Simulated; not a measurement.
# ScBiTe3: what a guessed cell relaxes into, part 2 of 3

Aim: relax a trial structure of ScBiTe3 and see where it ends.

DFT PBE, scalar-relativistic, plane waves, PAW. Earlier steps stand in the parts before.

### 3 Rough relaxation on the coarse mesh

input.yaml

```yaml
crystal:
  lattice:
    - [5.2316119, 0.0, 0.0]
    - [0.0, 5.2316119, 0.0]
    - [0.0, 0.0, 5.2316119]
  atoms:
    - { symbol: Sc, position: [0.0, 0.0, 0.0] }
    - { symbol: Bi, position: [0.5, 0.5, 0.5] }
    - { symbol: Te, position: [0.0, 0.5, 0.5] }
    - { symbol: Te, position: [0.5, 0.5, 0.0] }
    - { symbol: Te, position: [0.5, 0.0, 0.5] }
basis:
  ecutwfc: 420
kpoints:
  mp_grid: { grid: [4, 4, 4] }
hamiltonian:
  xc: pbe
scf:
  occupations: { method: gaussian, width: 0.1 }
  lower_state_search: "off"
output:
  forces: true
  stress: true
  eigenvalues: true
relax:
  adjacent_minimum: "off"
  f_tol: 0.04
  max_steps: 70
  cell: { stress_tol: 0.4 }
```

The run is started by

```
$ dft run input.yaml --threads 1 --pin off --max-ram 2560MiB --backend cpu --events-out ev --progress --plain --runs-dir out
```

What it wrote:

```text
Warning: RAYON_NUM_THREADS=1 ignored (pool sized by the plan → 1); use --threads N
Engine: dft, aarch64-unknown-linux-gnu
Pseudopotentials: kind: paw
Pseudopotential: Sc, paw, valence charge 11, recommended cutoff 420 eV (normal), Sc.paw
Pseudopotential: Bi, paw, valence charge 15, recommended cutoff 420 eV (normal), Bi.paw
Pseudopotential: Te, paw, valence charge 16, recommended cutoff 420 eV (normal), Te.paw
Functional definition: PBE
  parameter kappa = 0.804
  parameter beta = 0.06672455060314922
  exchange = pbe_x(kappa = kappa, mu = beta*pi^2/3)
  correlation = pbe_c(beta = beta)
Crystal: 5 atoms, lattice volume = 143.188 Å³
Basis set: ecut = 420 eV, 2801 PW (Γ), exchange–correlation on 72×72×72 points (8 copies of the dense FFT grid, shifted against one another)
Bands: 45, of which v1, the nominal top of the filled ones, is band 37 counted from 1 (36 counted from 0)
Symmetry: 48 space group operations
Space group: Pm-3m (ITA 221), of the structure as read, at distance tolerance 5.2e-5 Å
k-points: 10 of 64
Non-local potential: Sc, projectors of the file, l = 0: 3, l = 1: 2, l = 2: 3, l = 3: 1
Non-local potential: Bi, projectors of the file, l = 0: 2, l = 1: 2, l = 2: 2, l = 3: 2
Non-local potential: Te, projectors of the file, l = 0: 2, l = 1: 2, l = 2: 2, l = 3: 2
PAW form: soft (Blöchl's): semilocal exchange-correlation on the pseudo side does not see the compensation charge
PAW one-centre angular grid: Sc, 590 points (default); XC on 64 Gauss nodes
PAW one-centre angular grid: Bi, 590 points (default); XC on 64 Gauss nodes
PAW one-centre angular grid: Te, 590 points (default); XC on 64 Gauss nodes
Initial density: superposition of atomic densities (neutral atoms: chi_scale 0, normalization atom), corrected by the library's trained network
Initial wavefunctions: pseudopotential atomic-orbital guess
Functional: x = pbe(κ = 0.804, μ = 0.2195149727645171), c = pbe(β = 0.06672455060314922)
SCF iter   1: F=—  HF=-35467.078069 eV  |F-HF|=—  |Δ(HF+E_count)|=         —  Δρ=9.32e-3  dr2=3.50e-1  ethr=1.77e-3  ⟨swp⟩=7.8  Hψ=1913  notcnv=0
preconditioner: auto → Kerker (q_TF=auto, 2.444 Å⁻¹)  [metal: Δε(μ)=0.090 eV  Ē_g=7.260 eV  σ=0.100 eV  W_gap=0.46  n_scr=32 (ndim 8)  ℏωp=15.8 eV  f_vac=0.001  D(μ)=4.07/eV (n_scr^D=26)]
SCF iter   2: F=—  HF=-35467.054137 eV  |F-HF|=—  |Δ(HF+E_count)|=   2.39e-2  Δρ=5.57e-3  dr2=1.31e-1  ethr=4.73e-4  ⟨swp⟩=1.4  Hψ=539  notcnv=0
preconditioner: auto → Resta (q_TF=auto, 2.444 Å⁻¹)  ε∞=5.7  [insulator: Δε(μ)=0.099 eV  Ē_g=7.270 eV  σ=0.100 eV  W_gap=0.51  n_scr=32 (ndim 8)  ℏωp=15.8 eV  f_vac=0.000  D(μ)=4.43/eV (n_scr^D=26)  ε∞_Penn≈5.7]
SCF iter   3: F=—  HF=-35467.042915 eV  |F-HF|=—  |Δ(HF+E_count)|=   1.12e-2  Δρ=1.30e-3  dr2=2.86e-3  ethr=1.77e-4  ⟨swp⟩=1.4  Hψ=443  notcnv=0
SCF iter   4: F=—  HF=-35467.042393 eV  |F-HF|=—  |Δ(HF+E_count)|=   5.22e-4  Δρ=4.54e-4  dr2=3.55e-4  ethr=3.86e-6  ⟨swp⟩=2.1  Hψ=798  notcnv=0
SCF iter   5: F=—  HF=-35467.042413 eV  |F-HF|=—  |Δ(HF+E_count)|=   1.94e-5  Δρ=1.28e-4  dr2=5.54e-5  ethr=4.80e-7  ⟨swp⟩=2.8  Hψ=795  notcnv=0
SCF iter   6: F=—  HF=-35467.042242 eV  |F-HF|=—  |Δ(HF+E_count)|=   1.70e-4  Δρ=2.08e-5  dr2=7.03e-7  ethr=7.49e-8  ⟨swp⟩=1.2  Hψ=456  notcnv=0
SCF iter   7: F=—  HF=-35467.042243 eV  |F-HF|=—  |Δ(HF+E_count)|=   4.54e-7  Δρ=7.16e-6  dr2=1.45e-7  ethr=1.35e-10  ⟨swp⟩=11.2  Hψ=2254  notcnv=0
SCF iter   8: F=-35467.042243 eV  HF=-35467.042243 eV  |F-HF|=2.04e-9  |Δ(HF+E_count)|=   1.74e-8  Δρ=1.46e-6  dr2=6.11e-9  ethr=1.35e-10  ⟨swp⟩=4.1  Hψ=1371  notcnv=0
SCF 1 converged in 8 iterations: F = -35467.042243 eV  dr2 = 6.11e-9
relax step   1: F+E_penalty+E_count = -35467.04224295 eV  Δ(F+E_penalty+E_count) = +0.000e0 eV  max|allowed force component| = 6.600e-29 eV/Å  Δτ_max = 0.0000 Å  P = +22.845 GPa  Ω = 143.188 Å³  (8 SCF iters, dr2 threshold 1.00e-7 eV, accepted)
Crystal: 5 atoms, lattice volume = 165.167 Å³
Basis set: ecut = 420 eV, 3239 PW (Γ), exchange–correlation on 72×72×72 points (8 copies of the dense FFT grid, shifted against one another)
Initial density: handed on by an earlier stage of this run
Initial wavefunctions: those handed on with the density
iter 1 solved again at ethr=1.66e-3 eV; its pass at ethr=3.10e-3 eV (dr2=1.23e0 eV) is discarded
SCF iter   1: F=—  HF=-35469.246450 eV  |F-HF|=—  |Δ(HF+E_count)|=         —  Δρ=1.45e-2  dr2=1.24e0  ethr=1.66e-3  ⟨swp⟩=1.0  Hψ=2412  notcnv=0
preconditioner: auto → Kerker (q_TF=auto, 2.387 Å⁻¹)  [metal: Δε(μ)=0.057 eV  Ē_g=6.722 eV  σ=0.100 eV  W_gap=0.31  n_scr=32 (ndim 8)  ℏωp=14.7 eV  f_vac=0.006  D(μ)=2.78/eV (n_scr^D=18)]
SCF iter   2: F=—  HF=-35469.166149 eV  |F-HF|=—  |Δ(HF+E_count)|=   8.03e-2  Δρ=7.37e-3  dr2=3.70e-1  ethr=1.66e-3  ⟨swp⟩=1.9  Hψ=499  notcnv=0
preconditioner: auto → Resta (q_TF=auto, 2.387 Å⁻¹)  ε∞=6.0  [insulator: Δε(μ)=0.105 eV  Ē_g=6.596 eV  σ=0.100 eV  W_gap=0.52  n_scr=32 (ndim 8)  ℏωp=14.7 eV  f_vac=0.005  D(μ)=2.96/eV (n_scr^D=18)  ε∞_Penn≈6.0]
SCF iter   3: F=—  HF=-35469.137547 eV  |F-HF|=—  |Δ(HF+E_count)|=   2.86e-2  Δρ=2.62e-3  dr2=2.05e-2  ethr=5.00e-4  ⟨swp⟩=1.6  Hψ=480  notcnv=0  defer=1
SCF iter   4: F=—  HF=-35469.137056 eV  |F-HF|=—  |Δ(HF+E_count)|=   4.91e-4  Δρ=1.26e-3  dr2=8.38e-3  ethr=2.77e-5  ⟨swp⟩=2.0  Hψ=534  notcnv=0
SCF iter   5: F=—  HF=-35469.136599 eV  |F-HF|=—  |Δ(HF+E_count)|=   4.57e-4  Δρ=4.92e-4  dr2=1.38e-3  ethr=1.13e-5  ⟨swp⟩=1.0  Hψ=448  notcnv=0
SCF iter   6: F=—  HF=-35469.136514 eV  |F-HF|=—  |Δ(HF+E_count)|=   8.57e-5  Δρ=5.70e-5  dr2=1.80e-5  ethr=1.87e-6  ⟨swp⟩=1.0  Hψ=448  notcnv=0
SCF iter   7: F=—  HF=-35469.136619 eV  |F-HF|=—  |Δ(HF+E_count)|=   1.06e-4  Δρ=1.53e-5  dr2=5.61e-7  ethr=2.43e-8  ⟨swp⟩=2.1  Hψ=571  notcnv=0
SCF iter   8: F=-35469.136619 eV  HF=-35469.136619 eV  |F-HF|=6.90e-9  |Δ(HF+E_count)|=   5.62e-9  Δρ=2.97e-6  dr2=2.03e-8  ethr=6.76e-10  ⟨swp⟩=7.5  Hψ=1846  notcnv=0
SCF 2 converged in 8 iterations: F = -35469.136619 eV  dr2 = 2.03e-8
relax step   2: F+E_penalty+E_count = -35469.13661918 eV  Δ(F+E_penalty+E_count) = -2.094e0 eV  max|allowed force component| = 5.512e-29 eV/Å  Δτ_max = 0.0000 Å  P = +9.266 GPa  Ω = 165.167 Å³  energy of the carried Pulay correction = -4.846e-3 eV  (8 SCF iters, dr2 threshold 5.00e-7 eV, accepted)
Crystal: 5 atoms, lattice volume = 184.422 Å³
Basis set: ecut = 420 eV, 3695 PW (Γ), exchange–correlation on 72×72×72 points (8 copies of the dense FFT grid, shifted against one another)
iter 1 solved again at ethr=1.11e-3 eV; its pass at ethr=3.10e-3 eV (dr2=8.24e-1 eV) is discarded
SCF iter   1: F=—  HF=-35469.880054 eV  |F-HF|=—  |Δ(HF+E_count)|=         —  Δρ=1.14e-2  dr2=8.30e-1  ethr=1.11e-3  ⟨swp⟩=1.0  Hψ=2432  notcnv=0
preconditioner: auto → LDOS  [metal: Δε(μ)=0.088 eV  Ē_g=6.168 eV  σ=0.100 eV  W_gap=0.41  n_scr=32 (ndim 8)  ℏωp=13.9 eV  f_vac=0.013  D(μ)=2.02/eV (n_scr^D=6)  β→1.0]
SCF iter   2: F=—  HF=-35470.062886 eV  |F-HF|=—  |Δ(HF+E_count)|=   1.83e-1  Δρ=3.49e-2  dr2=6.36e0  ethr=1.11e-3  ⟨swp⟩=2.9  Hψ=619  notcnv=0  recentre
SCF iter   3: F=—  HF=-35469.836556 eV  |F-HF|=—  |Δ(HF+E_count)|=   2.26e-1  Δρ=6.18e-3  dr2=2.32e-1  ethr=1.11e-3  ⟨swp⟩=2.9  Hψ=581  notcnv=0  defer=3
SCF iter   4: F=—  HF=-35469.823057 eV  |F-HF|=—  |Δ(HF+E_count)|=   1.35e-2  Δρ=4.57e-4  dr2=8.82e-4  ethr=3.14e-4  ⟨swp⟩=1.1  Hψ=472  notcnv=0  defer=3
SCF iter   5: F=—  HF=-35469.823076 eV  |F-HF|=—  |Δ(HF+E_count)|=   1.97e-5  Δρ=2.23e-4  dr2=2.68e-4  ethr=1.19e-6  ⟨swp⟩=2.0  Hψ=487  notcnv=0  defer=3
SCF iter   6: F=—  HF=-35469.823473 eV  |F-HF|=—  |Δ(HF+E_count)|=   3.96e-4  Δρ=4.61e-5  dr2=1.09e-5  ethr=3.62e-7  ⟨swp⟩=1.0  Hψ=448  notcnv=0  defer=3
SCF iter   7: F=—  HF=-35469.823473 eV  |F-HF|=—  |Δ(HF+E_count)|=   5.07e-8  Δρ=1.29e-5  dr2=8.17e-7  ethr=1.48e-8  ⟨swp⟩=1.9  Hψ=482  notcnv=0  defer=3
SCF iter   8: F=-35469.823472 eV  HF=-35469.823473 eV  |F-HF|=1.42e-7  |Δ(HF+E_count)|=   3.69e-8  Δρ=5.75e-6  dr2=1.53e-7  ethr=6.76e-10  ⟨swp⟩=8.2  Hψ=1700  notcnv=0
SCF 3 converged in 8 iterations: F = -35469.823472 eV  dr2 = 1.53e-7
relax step   3: F+E_penalty+E_count = -35469.82347242 eV  Δ(F+E_penalty+E_count) = -6.869e-1 eV  max|allowed force component| = 4.018e-29 eV/Å  Δτ_max = 0.0000 Å  P = +2.793 GPa  Ω = 184.422 Å³  energy of the carried Pulay correction = -8.562e-3 eV  (8 SCF iters, dr2 threshold 5.00e-7 eV, accepted)
Crystal: 5 atoms, lattice volume = 194.177 Å³
Basis set: ecut = 420 eV, 3791 PW (Γ), exchange–correlation on 72×72×72 points (8 copies of the dense FFT grid, shifted against one another)
iter 1 solved again at ethr=2.62e-4 eV; its pass at ethr=3.10e-3 eV (dr2=1.94e-1 eV) is discarded
SCF iter   1: F=—  HF=-35469.931004 eV  |F-HF|=—  |Δ(HF+E_count)|=         —  Δρ=5.45e-3  dr2=1.95e-1  ethr=2.62e-4  ⟨swp⟩=1.0  Hψ=2220  notcnv=0
preconditioner: auto → LDOS  [metal: Δε(μ)=0.091 eV  Ē_g=5.865 eV  σ=0.100 eV  W_gap=0.41  n_scr=32 (ndim 8)  ℏωp=13.6 eV  f_vac=0.015  D(μ)=2.70/eV (n_scr^D=18)  β→1.0]
SCF iter   2: F=—  HF=-35469.941637 eV  |F-HF|=—  |Δ(HF+E_count)|=   1.06e-2  Δρ=8.49e-3  dr2=4.30e-1  ethr=2.62e-4  ⟨swp⟩=2.0  Hψ=503  notcnv=0
SCF iter   3: F=—  HF=-35469.922875 eV  |F-HF|=—  |Δ(HF+E_count)|=   1.88e-2  Δρ=2.82e-3  dr2=4.76e-2  ethr=2.62e-4  ⟨swp⟩=1.0  Hψ=458  notcnv=0
SCF iter   4: F=—  HF=-35469.920404 eV  |F-HF|=—  |Δ(HF+E_count)|=   2.47e-3  Δρ=3.26e-4  dr2=5.92e-4  ethr=6.44e-5  ⟨swp⟩=1.0  Hψ=449  notcnv=0
SCF iter   5: F=—  HF=-35469.920391 eV  |F-HF|=—  |Δ(HF+E_count)|=   1.30e-5  Δρ=3.00e-5  dr2=2.13e-6  ethr=8.00e-7  ⟨swp⟩=1.3  Hψ=460  notcnv=0
SCF iter   6: F=—  HF=-35469.920853 eV  |F-HF|=—  |Δ(HF+E_count)|=   4.62e-4  Δρ=2.19e-5  dr2=1.92e-6  ethr=6.76e-10  ⟨swp⟩=8.4  Hψ=2166  notcnv=0
SCF iter   7: F=—  HF=-35469.920853 eV  |F-HF|=—  |Δ(HF+E_count)|=   1.05e-7  Δρ=1.17e-5  dr2=7.80e-7  ethr=2.59e-9  ⟨swp⟩=1.1  Hψ=450  notcnv=0
SCF iter   8: F=-35469.920853 eV  HF=-35469.920853 eV  |F-HF|=6.56e-8  |Δ(HF+E_count)|=   2.12e-8  Δρ=3.80e-6  dr2=7.17e-8  ethr=6.76e-10  ⟨swp⟩=3.9  Hψ=1170  notcnv=0
SCF 4 converged in 8 iterations: F = -35469.920853 eV  dr2 = 7.17e-8
relax step   4: F+E_penalty+E_count = -35469.92085317 eV  Δ(F+E_penalty+E_count) = -9.738e-2 eV  max|allowed force component| = 1.325e-28 eV/Å  Δτ_max = 0.0000 Å  P = +0.546 GPa  Ω = 194.177 Å³  energy of the carried Pulay correction = -1.029e-2 eV  (8 SCF iters, dr2 threshold 5.00e-7 eV, accepted)
Crystal: 5 atoms, lattice volume = 196.991 Å³
Basis set: ecut = 420 eV, 3887 PW (Γ), exchange–correlation on 72×72×72 points (8 copies of the dense FFT grid, shifted against one another)
iter 1 solved again at ethr=2.04e-5 eV; its pass at ethr=3.10e-3 eV (dr2=1.51e-2 eV) is discarded
SCF iter   1: F=—  HF=-35469.925277 eV  |F-HF|=—  |Δ(HF+E_count)|=         —  Δρ=1.50e-3  dr2=1.49e-2  ethr=2.04e-5  ⟨swp⟩=2.0  Hψ=2093  notcnv=0
preconditioner: auto → LDOS  [metal: Δε(μ)=0.063 eV  Ē_g=5.773 eV  σ=0.100 eV  W_gap=0.34  n_scr=32 (ndim 8)  ℏωp=13.5 eV  f_vac=0.017  D(μ)=3.68/eV (n_scr^D=18)  β→1.0]
SCF iter   2: F=—  HF=-35469.925577 eV  |F-HF|=—  |Δ(HF+E_count)|=   2.99e-4  Δρ=1.78e-3  dr2=2.00e-2  ethr=2.02e-5  ⟨swp⟩=1.2  Hψ=454  notcnv=0
SCF iter   3: F=—  HF=-35469.924583 eV  |F-HF|=—  |Δ(HF+E_count)|=   9.94e-4  Δρ=4.08e-4  dr2=1.06e-3  ethr=2.02e-5  ⟨swp⟩=1.0  Hψ=450  notcnv=0
SCF iter   4: F=—  HF=-35469.924524 eV  |F-HF|=—  |Δ(HF+E_count)|=   5.85e-5  Δρ=3.17e-5  dr2=4.31e-6  ethr=1.43e-6  ⟨swp⟩=1.1  Hψ=451  notcnv=0
SCF iter   5: F=—  HF=-35469.924963 eV  |F-HF|=—  |Δ(HF+E_count)|=   4.39e-4  Δρ=1.08e-5  dr2=3.63e-7  ethr=6.76e-10  ⟨swp⟩=8.1  Hψ=2137  notcnv=0
SCF iter   6: F=-35469.924963 eV  HF=-35469.924963 eV  |F-HF|=6.98e-8  |Δ(HF+E_count)|=   5.26e-8  Δρ=5.13e-6  dr2=8.58e-8  ethr=4.91e-10  ⟨swp⟩=3.0  Hψ=1766  notcnv=0
SCF 5 converged in 6 iterations: F = -35469.924963 eV  dr2 = 8.58e-8
relax step   5: F+E_penalty+E_count = -35469.92496328 eV  Δ(F+E_penalty+E_count) = -4.110e-3 eV  max|allowed force component| = 4.289e-29 eV/Å  Δτ_max = 0.0000 Å  P = -0.018 GPa  Ω = 196.991 Å³  energy of the carried Pulay correction = -1.076e-2 eV  (6 SCF iters, dr2 threshold 5.00e-7 eV, accepted)
Basis set: ecut = 420 eV, 3887 PW (Γ), exchange–correlation on 80×80×80 points (8 copies of the dense FFT grid, shifted against one another)
Initial wavefunctions: pseudopotential atomic-orbital guess (no wavefunctions were taken with the density)
iter 1 solved again at ethr=6.89e-7 eV; its pass at ethr=3.10e-3 eV (dr2=5.10e-4 eV) is discarded
SCF iter   1: F=—  HF=-35469.930892 eV  |F-HF|=—  |Δ(HF+E_count)|=         —  Δρ=1.09e-3  dr2=9.24e-5  ethr=6.89e-7  ⟨swp⟩=3.3  Hψ=2878  notcnv=0
preconditioner: auto → LDOS  [metal: Δε(μ)=0.058 eV  Ē_g=5.756 eV  σ=0.100 eV  W_gap=0.32  n_scr=32 (ndim 8)  ℏωp=13.5 eV  f_vac=0.019  D(μ)=4.08/eV (n_scr^D=26)  β→1.0]
SCF iter   2: F=—  HF=-35469.949223 eV  |F-HF|=—  |Δ(HF+E_count)|=   1.83e-2  Δρ=9.73e-5  dr2=4.19e-5  ethr=1.25e-7  ⟨swp⟩=2.0  Hψ=835  notcnv=0
SCF iter   3: F=—  HF=-35469.949196 eV  |F-HF|=—  |Δ(HF+E_count)|=   2.75e-5  Δρ=8.75e-5  dr2=3.70e-5  ethr=5.66e-8  ⟨swp⟩=2.0  Hψ=808  notcnv=0
SCF iter   4: F=—  HF=-35469.949186 eV  |F-HF|=—  |Δ(HF+E_count)|=   1.01e-5  Δρ=2.99e-5  dr2=4.77e-6  ethr=5.00e-8  ⟨swp⟩=1.0  Hψ=450  notcnv=0
SCF iter   5: F=—  HF=-35469.949194 eV  |F-HF|=—  |Δ(HF+E_count)|=   8.79e-6  Δρ=9.68e-6  dr2=4.45e-7  ethr=6.44e-9  ⟨swp⟩=1.8  Hψ=726  notcnv=0
SCF iter   6: F=—  HF=-35469.949194 eV  |F-HF|=—  |Δ(HF+E_count)|=   2.61e-8  Δρ=2.06e-6  dr2=1.43e-8  ethr=6.02e-10  ⟨swp⟩=1.2  Hψ=452  notcnv=0
SCF iter   7: F=-35469.949194 eV  HF=-35469.949194 eV  |F-HF|=1.53e-10  |Δ(HF+E_count)|=   2.06e-9  Δρ=2.90e-7  dr2=1.50e-10  ethr=4.32e-12  ⟨swp⟩=6.7  Hψ=1789  notcnv=0
SCF 6 converged in 7 iterations: F = -35469.949194 eV  dr2 = 1.50e-10
relax step   6: F+E_penalty+E_count = -35469.94919431 eV  Δ(F+E_penalty+E_count) = -2.423e-2 eV  max|allowed force component| = 2.719e-29 eV/Å  Δτ_max = 0.0000 Å  P = +0.242 GPa  Ω = 196.991 Å³  stress off target by 2.42e-1 GPa  SCF on the basis re-selected at this cell (its energy is not comparable with the rows above)  (7 SCF iters)
basis re-selected at this cell: Δ(F+E_penalty+E_count) = -2.423e-2 eV, ΔP = +0.260 GPa vs the last step (what re-selecting the basis moved, of the pressure what is left beyond the Pulay correction that the steps carried, after the strain that the cell walked since its last selection, with what the two solves' SCF thresholds leave and, on support functions, any second-order correction that the steps lacked; it is no measure of the basis error at this ecutwfc). The dense FFT grid was sized anew with the basis: this SCF ran on 40×40×40 points, the steps before it on 36×36×36, so part of this shift can come from that change (see relax.cell in the input reference). This SCF's stress stands 2.42e-1 GPa from its target on what of the cell is left free (relax.cell.stress_tol is 4.00e-1 GPa) and its largest allowed force component is 2.72e-29 eV/Å (relax.f_tol is 4.00e-2 eV/Å): within both
SCF converged after 7 iterations
Free energy (F): -35469.949194 eV
Harris-Foulkes:  -35469.949194 eV  (|F-HF|=1.53e-10)
Internal energy: -35469.928806 eV  (E = F + TS)
E sigma→0 (E₀):  -35469.939000 eV
Entropy (-TS):   -0.020389 eV (-4.078 meV/atom)
Fermi energy:    6.739100 eV
--- Per-component energies (eV) ---
  E_band       = -1234.658187
  E_kinetic    = 1098.575909
  E_local      = -7626.042342  (includes V_loc(G=0)·N_el)
  E_nonlocal   = -283.572955
  E_hartree    = 3850.506799
  E_xc         = -625.099336
  E_vxc        = -581.100473  (∫ρ·V_xc dr)
  E_paw        = -25606.488930  (= ΣΔE_a)
  E_vpaw       = -1543.531148  (= ΣTr[D̂ρ^β])
  E_aug_tail   = -0.000905  (compensation charges beyond the density's cutoff)
  E_ewald      = -6277.807046
  E_smearing   = -0.020389  (= −TS)
  E_closure    = -0.000000  (closes the sum)
  Σ components = -35469.949194   (vs F -35469.949194, Δ=0.00e0)
--- Forces (eV/Å), atoms counted from 1 ---
  atom   1  Sc     0.00000000     0.00000000     0.00000000
  atom   2  Bi     0.00000000     0.00000000    -0.00000000
  atom   3  Te    -0.00000000     0.00000000    -0.00000000
  atom   4  Te    -0.00000000     0.00000000     0.00000000
  atom   5  Te     0.00000000     0.00000000     0.00000000
  max |Σ_I F_I| component: 5.34e-29 eV/Å
--- Stress (GPa, compression-positive) ---
        0.242393      -0.000000      -0.000000
       -0.000000       0.242393       0.000000
       -0.000000       0.000000       0.242393
  P = ⅓ Tr σ = 0.2424 GPa (2.424 kbar)
--- Band table (eV; the first three rows and the last of 10) ---
  k-point 0: bands = ["-45.1532", "-29.6633", "-29.6610", "-29.6610", "-29.6190", "-29.6190", "-29.6190", "-29.6145", "-29.6145", "-29.6145", "-29.5348", "-29.5348", "-29.5337", "-29.5337", "-29.5337", "-29.5329", "-23.7192", "-23.7192", "-23.7192", "-16.6616", "-16.6616", "-16.6012", "-16.6012", "-16.6012", "-6.5740", "-3.2825", "-3.2825", "-1.2148", "1.6300", "1.6300", "1.6300", "5.7281", "5.7281", "5.7281", "5.7965", "5.7965", "5.7965", "6.7001", "6.7964", "6.7964", "6.8324", "6.8324", "6.8324", "11.1288", "11.1288"]
  k-point 1: bands = ["-45.1532", "-29.6629", "-29.6610", "-29.6607", "-29.6190", "-29.6184", "-29.6184", "-29.6152", "-29.6152", "-29.6145", "-29.5348", "-29.5345", "-29.5337", "-29.5337", "-29.5337", "-29.5331", "-23.7193", "-23.7192", "-23.7192", "-16.6624", "-16.6616", "-16.6017", "-16.6017", "-16.6012", "-6.4365", "-3.6408", "-3.2747", "-1.6225", "1.7147", "1.7147", "3.0235", "5.1356", "5.3972", "5.3972", "5.4216", "5.6703", "5.6703", "6.8439", "6.8716", "7.1024", "7.1024", "7.1187", "7.7847", "10.0662", "11.1426"]
  k-point 2: bands = ["-45.1532", "-29.6626", "-29.6610", "-29.6604", "-29.6190", "-29.6168", "-29.6168", "-29.6167", "-29.6167", "-29.6145", "-29.5348", "-29.5341", "-29.5337", "-29.5337", "-29.5337", "-29.5335", "-23.7193", "-23.7192", "-23.7192", "-16.6633", "-16.6616", "-16.6022", "-16.6022", "-16.6012", "-6.2631", "-4.0518", "-3.2669", "-1.8005", "1.8084", "1.8084", "4.0588", "5.0793", "5.0793", "5.1665", "5.6011", "5.6011", "6.2842", "6.7607", "6.8555", "7.1801", "7.3144", "7.3396", "7.3396", "9.3819", "9.6363"]
  k-point 9: bands = ["-45.1532", "-29.6604", "-29.6604", "-29.6604", "-29.6170", "-29.6170", "-29.6170", "-29.6164", "-29.6164", "-29.6164", "-29.5343", "-29.5341", "-29.5341", "-29.5341", "-29.5334", "-29.5334", "-23.7193", "-23.7193", "-23.7193", "-16.6642", "-16.6642", "-16.6032", "-16.6032", "-16.6032", "-5.3143", "-3.9963", "-3.9963", "-3.9963", "3.7069", "3.7069", "3.7069", "5.8717", "5.8717", "6.5740", "6.8971", "6.8971", "6.8971", "6.9516", "6.9516", "6.9516", "6.9722", "6.9722", "6.9722", "6.9828", "6.9828"]
--- Relaxed structure (5 steps of the walk, 5 accepted, 1 SCFs on fresh bases) ---
  F+E_penalty+E_count = -35469.94919431 eV   max|allowed force component| = 2.719e-29 eV/Å   (the final SCF, on the basis selected at the relaxed cell)
  cell:  # Å, volume = 196.9907 Å³
    - [5.818556045324583, 1.2277803395468629e-33, 7.061743129419866e-34]
    - [1.2277803395468629e-33, 5.818556045324583, 1.1555579666323415e-33]
    - [-8.345696425678023e-34, 1.1555579666323415e-33, 5.818556045324583]
  atoms:
    - { symbol: Sc, position: [-6.50368624454541e-35, -3.6046374232436356e-36, -4.678359208969542e-36] }
    - { symbol: Bi, position: [0.5, 0.5, 0.5] }
    - { symbol: Te, position: [2.5079073137702887e-35, 0.5, 0.5] }
    - { symbol: Te, position: [0.5, 0.5, 2.224137984591893e-36] }
    - { symbol: Te, position: [0.5, 1.4763674555113777e-36, 0.5] }
```

Wall time 28 s (1 thread of Arm Neoverse V2, shared host); peak memory 0.47 GiB.

Relaxation path:

```
step  E - E(step 1) (eV/cell)  largest force component (eV/Å)  pressure (GPa)  volume (Å³)
   1                   0.0000                          0.0000           22.84       143.19
   2                  -2.0944                          0.0000            9.27       165.17
   3                  -2.7812                          0.0000            2.79       184.42
   4                  -2.8786                          0.0000            0.55       194.18
   5                  -2.8827                          0.0000           -0.02       196.99
   6                  -2.9070                          0.0000            0.24       196.99
```

Step 1 is the start. Step 6 repeats the geometry before it on a plane-wave basis chosen anew for that cell, so its energy need not be comparable with the rows above.

|  | before | after | change |
| --- | --- | --- | --- |
| a (Å) | 5.232 | 5.819 | +11.2 % |
| b (Å) | 5.232 | 5.819 | +11.2 % |
| c (Å) | 5.232 | 5.819 | +11.2 % |
| volume (Å³/atom) | 28.64 | 39.40 | +37.6 % |
| shortest distance (Å) | 2.616 | 2.909 | +11.2 % |
| space group (0.01 Å) | Pm-3m | Pm-3m | same |

The run keeps the 48 symmetry operations of the start, so it could not have lowered the symmetry.

(Continued in part 3 of 3.)
